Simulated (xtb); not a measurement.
# GFN2-xTB run of C8H12Hf (Hf(vinyl)4)

Wanted: a geometry optimisation of C8H12Hf (Hf(vinyl)4). 

Program for the calculation: xtb 6.7.1.

1 further run of the same task is left out (set aside as unsound or not needed).

### 1 The system as given

C8H12Hf has 21 atoms, charge 0, and is taken as a singlet. SMILES: `C=[CH][Hf]([CH]=C)([CH]=C)[CH]=C`. All atoms were displaced at random from a relaxed shape. The run starts from this shape.

Some bond lengths: Hf1–C2 2.361 Å, C2–C3 1.281 Å, Hf1–C7 2.308 Å, C7–C8 1.217 Å, Hf1–C12 2.178 Å, C12–C13 1.381 Å, Hf1–C17 2.146 Å, C17–C18 1.350 Å, C2–H4 1.133 Å, C3–H5 1.101 Å, C3–H6 1.152 Å, C7–H9 1.125 Å, C8–H10 1.141 Å, C8–H11 1.267 Å, C12–H14 1.177 Å, C13–H15 1.198 Å. Some angles: Hf1–C2–C3 112.1°, C2–Hf1–C7 108.3°, C2–Hf1–C12 108.2°, C2–Hf1–C17 106.2°, C7–Hf1–C12 108.6°, C7–Hf1–C17 110.4°, C12–Hf1–C17 115.0°, Hf1–C7–C8 114.2°, Hf1–C12–C13 112.6°, Hf1–C17–C18 109.8°.

### 2 A geometry optimisation at GFN2-xTB

File input.inp:

```
$opt
   hessian=old
$end
```

File coord:

```
$coord
     -0.097585457076     -0.052213132823     -0.176103577554  hf
     -0.150403302259     -0.106712834258      4.284783912238  c
      1.749810802358     -1.291098682867      5.205363993849  c
     -1.351664405161      1.150843209897      5.533344860039  h
      3.017098936055     -2.553530220423      4.141920617216  h
      2.142514788317     -1.493091508328      7.337145137778  h
      4.057601037535     -0.145678986947     -1.497778029117  c
      5.502013200893      1.038536786311     -0.155392179228  c
      4.990161982777     -1.138219839385     -3.129121900723  h
      4.973702468231      2.335871565389      1.484531048984  h
      7.849449890164      1.412041154843     -0.442365988514  h
     -1.796109092412      3.478305494031     -1.438119375363  c
     -4.404195706053      3.419024785502     -1.360583912469  c
     -1.254891530319      5.409983538624     -2.396853027430  h
     -5.584896588719      1.589108492720     -0.739374243521  h
     -5.689247265321      4.818744926012     -1.913801235454  h
     -2.034157892331     -3.409840716536     -1.370769536281  c
     -2.893397463937     -3.107805790037     -3.754073227398  c
     -2.679763925548     -5.252229201740     -0.377416101610  h
     -2.402635589372     -1.698731505210     -4.903877087926  h
     -3.905119036539     -4.710425824548     -4.821447234370  h
$end
```

Run with:

```bash
$ xtb --opt normal -I input.inp --gfn 2 -c 0 -- coord > run.log 2> xtb.err
```

The program printed:

```text
* xtb version 6.7.1
[...]
          :  # basis functions                  54          :
[...]
          :  # electrons                        48          :
[...]
          :  Hamiltonian                  GFN2-xTB          :
[...]
          :  net charge                          0          :
          :  unpaired electrons                  0          :
[...]
   *** convergence criteria satisfied after 23 iterations ***
[...]
   *** GEOMETRY OPTIMIZATION CONVERGED AFTER 13 ITERATIONS ***
[...]
   *** convergence criteria satisfied after 3 iterations ***
[...]
         ::                     SUMMARY                     ::
         :::::::::::::::::::::::::::::::::::::::::::::::::::::
         :: total energy             -24.477231003472 Eh    ::
         :: gradient norm              0.000859082864 Eh/a0 ::
         :: HOMO-LUMO gap              2.385966103434 eV    ::
         ::.................................................::
         :: SCC energy               -24.882667867091 Eh    ::
         :: -> isotropic ES           -0.032501502472 Eh    ::
         :: -> anisotropic ES          0.002411301520 Eh    ::
         :: -> anisotropic XC          0.020415605088 Eh    ::
         :: -> dispersion             -0.014230216245 Eh    ::
         :: repulsion energy           0.405436863619 Eh    ::
         :: add. restraining           0.000000000000 Eh    ::
         :: total charge              -0.000000000000 e     ::
         :::::::::::::::::::::::::::::::::::::::::::::::::::::
[...]
        24        2.0000           -0.3339237              -9.0865 (HOMO)
        25                         -0.2462411              -6.7006 (LUMO)
[...]
     #   Z          covCN         q      C6AA      α(0)
     1  72 hf       3.907     0.900   136.351    23.306
     2   6 c        2.699    -0.222    33.894     9.529
     3   6 c        3.001    -0.083    30.073     8.996
     4   1 h        0.923     0.033     2.538     2.491
     5   1 h        0.924     0.030     2.591     2.517
     6   1 h        0.925     0.017     2.785     2.610
     7   6 c        2.699    -0.222    33.893     9.529
     8   6 c        3.006    -0.084    30.074     8.996
     9   1 h        0.923     0.033     2.541     2.493
    10   1 h        0.924     0.030     2.586     2.515
    11   1 h        0.925     0.017     2.783     2.609
    12   6 c        2.699    -0.222    33.903     9.530
    13   6 c        3.020    -0.084    30.074     8.996
    14   1 h        0.923     0.033     2.542     2.494
[...]
     #   Z sym  total        # sym  WBO       # sym  WBO       # sym  WBO
 ---------------------------------------------------------------------------
     1  72 hf   3.605 --     2 c    0.687     7 c    0.686    12 c    0.686
                            17 c    0.686
     2   6 c    3.836 --     3 c    1.976     4 h    0.927     1 hf   0.687
     3   6 c    3.986 --     2 c    1.976     6 h    0.965     5 h    0.920
     4   1 h    0.997 --     2 c    0.927
     5   1 h    0.997 --     3 c    0.920
     6   1 h    0.998 --     3 c    0.965
     7   6 c    3.836 --     8 c    1.975     9 h    0.927     1 hf   0.686
     8   6 c    3.985 --     7 c    1.975    11 h    0.965    10 h    0.920
     9   1 h    0.997 --     7 c    0.927
    10   1 h    0.997 --     8 c    0.920
    11   1 h    0.998 --     8 c    0.965
    12   6 c    3.834 --    13 c    1.975    14 h    0.928     1 hf   0.686
[...]
molecular dipole:
                 x           y           z       tot (Debye)
 q only:       -0.000       0.000      -0.007
   full:        0.004       0.001      -0.005       0.017
molecular quadrupole (traceless):
[...]
          | TOTAL ENERGY              -24.477231003472 Eh   |
          | GRADIENT NORM               0.000859082864 Eh/α |
          | HOMO-LUMO GAP               2.385966103434 eV   |
           -------------------------------------------------
[...]
```

Standard error:

```text
normal termination of xtb
```

It took 0.65 s on 1 thread of Intel Xeon at 2.50GHz (Skylake/Cascade Lake), shared host.

Steps, from the record of the run:

| step | energy from the first frame kept (eV) |
| --- | --- |
| 0 | 0.0000 |
| 1 | -1.5033 |
| 2 | -1.7200 |
| 3 | -1.7541 |
| 4 | -1.7691 |
| 5 | -1.7670 |
| 6 | -1.7765 |
| 7 | -1.7769 |
| 8 | -1.7779 |
| 9 | -1.7780 |
| 10 | -1.7781 |
| 11 | -1.7782 |
| 12 | -1.7783 |

After the run. Some bond lengths: Hf1–C2 2.252 Å, C2–C3 1.333 Å, Hf1–C7 2.251 Å, C7–C8 1.334 Å, Hf1–C12 2.252 Å, C12–C13 1.334 Å, Hf1–C17 2.252 Å, C17–C18 1.334 Å, C2–H4 1.102 Å, C3–H5 1.092 Å, C3–H6 1.090 Å, C7–H9 1.102 Å, C8–H10 1.092 Å, C8–H11 1.090 Å, C12–H14 1.102 Å, C13–H15 1.093 Å. Some angles: Hf1–C2–C3 113.5°, C2–Hf1–C7 111.3°, C2–Hf1–C12 108.3°, C2–Hf1–C17 108.8°, C7–Hf1–C12 109.0°, C7–Hf1–C17 108.7°, C12–Hf1–C17 110.7°, Hf1–C7–C8 113.1°, Hf1–C12–C13 112.1°, Hf1–C17–C18 112.4°.

### 3 Summary of results

At GFN2-xTB:

| quantity | value |
| --- | --- |
| total energy at the end | -24.47723 Eh |
| dipole moment | 0.02 D |
| HOMO energy | -9.09 eV |
| LUMO energy | -6.70 eV |
| HOMO–LUMO gap | 2.39 eV |
| dispersion energy | -37.36 kJ/mol |
| mean polarisability (D4 model) | 127.9 bohr³ |

In words: At the final geometry: Some bond lengths: Hf1–C2 2.252 Å, C2–C3 1.333 Å, Hf1–C7 2.251 Å, C7–C8 1.334 Å, Hf1–C12 2.252 Å, C12–C13 1.334 Å, Hf1–C17 2.252 Å, C17–C18 1.334 Å, C2–H4 1.102 Å, C3–H5 1.092 Å, C3–H6 1.090 Å, C7–H9 1.102 Å, C8–H10 1.092 Å, C8–H11 1.090 Å, C12–H14 1.102 Å, C13–H15 1.093 Å. Some angles: Hf1–C2–C3 113.5°, C2–Hf1–C7 111.3°, C2–Hf1–C12 108.3°, C2–Hf1–C17 108.8°, C7–Hf1–C12 109.0°, C7–Hf1–C17 108.7°, C12–Hf1–C17 110.7°, Hf1–C7–C8 113.1°, Hf1–C12–C13 112.1°, Hf1–C17–C18 112.4°. The optimisation took 13 steps and changed the energy by -1.778 eV. Mulliken charges run from -0.22 on C12 to +0.90 on Hf1.
